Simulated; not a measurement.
Task: energies of removing a hydrogen of C₂H₅AlO₂, SMILES [CH3][AlH][C](=O)O, with the program, Python API. Give the script and its output. Use (for the species named): CAM-B3LYP, def2-TZVP basis, multiplicity 1.

```yaml
atoms:
  - { symbol: C, position_ang: [-1.7612, -0.1450, 0.1255] }
  - { symbol: Al, position_ang: [-0.0031, -0.4061, 0.8836] }
  - { symbol: C, position_ang: [1.5518, 0.1423, -0.1528] }
  - { symbol: O, position_ang: [2.8054, -0.1911, 0.2479] }
  - { symbol: O, position_ang: [1.4356, 0.8953, -1.3096] }
  - { symbol: H, position_ang: [-2.0907, -0.9504, -0.5212] }
  - { symbol: H, position_ang: [-1.7710, 0.8239, -0.4996] }
  - { symbol: H, position_ang: [-2.5083, 0.0303, 0.9282] }
  - { symbol: H, position_ang: [0.1823, -1.4435, 2.1099] }
  - { symbol: H, position_ang: [2.2424, 1.1931, -1.8088] }
```

`c2h5alo2_bde.py`
```python
import dft

SETTINGS = {
    'basis_set': 'def2-TZVP',
    'xc': 'CAM-B3LYP',
}


def single_point(molecule, charge=0, unpaired=0):
    calc = (
        molecule.calculation()
        .basis(gaussian=SETTINGS['basis_set'])
        .functional(SETTINGS['xc'])
    )
    if charge:
        calc = calc.charge(charge)
    if unpaired:
        calc = calc.spin('collinear', total=unpaired)
    return calc.run(threads=1, pin='off').report['free_energy_ev']

GEOMETRY = '''
C    -1.76120   -0.14500    0.12550
Al   -0.00310   -0.40610    0.88360
C     1.55180    0.14230   -0.15280
O     2.80540   -0.19110    0.24790
O     1.43560    0.89530   -1.30960
H    -2.09070   -0.95040   -0.52120
H    -1.77100    0.82390   -0.49960
H    -2.50830    0.03030    0.92820
H     0.18230   -1.44350    2.10990
H     2.24240    1.19310   -1.80880
'''

def without(molecule, index):
    rest = dft.Crystal.molecule()
    for i, site in enumerate(molecule.cartesian_sites):
        if i != index:
            rest = rest.atom(site.symbol, site.position_ang)
    return rest


def main() -> None:
    system = dft.Crystal.molecule()
    for line in GEOMETRY.strip().splitlines():
        symbol, *xyz = line.split()
        system = system.atom(symbol, [float(v) for v in xyz])

    whole = single_point(system, 0)
    hydrogen = single_point(dft.Crystal.molecule().atom('H', (0, 0, 0)), 0, 1)
    print(f'E(molecule) = {whole:.5f} eV, E(H) = {hydrogen:.5f} eV')
    for index in [7, 8, 9]:
        radical = single_point(without(system, index), 0, 1)
        print(f'H{index}: homolysis {(radical + hydrogen - whole):.3f} eV')
        anion = single_point(without(system, index), -1)
        print(f'H{index}: loss of a proton {(anion - whole):.3f} eV')


if __name__ == '__main__':
    main()
```

```console
$ python c2h5alo2_bde.py
E(molecule) = -12846.06348 eV, E(H) = -13.57334 eV
H7: homolysis 4.884 eV
H7: loss of a proton 17.202 eV
H8: homolysis 3.755 eV
H8: loss of a proton 16.540 eV
H9: homolysis 4.787 eV
H9: loss of a proton 15.266 eV
```

What to keep in mind:
- Total energies depend on the basis set; only differences at equal settings carry meaning.
- The geometry is a force-field or estimated start, not a minimum of this method, and the basis set is short of its limit. All parts are taken at fixed geometry, without zero-point energy.
- Anions want diffuse functions, which this basis lacks.
- The whole script took 43 s on 1 thread of AMD EPYC 9R45 96-Core Processor (Zen 5), on a shared host, peak memory 0.79 GiB.

(Lines on the test bed's own set-up are left out of the output.)
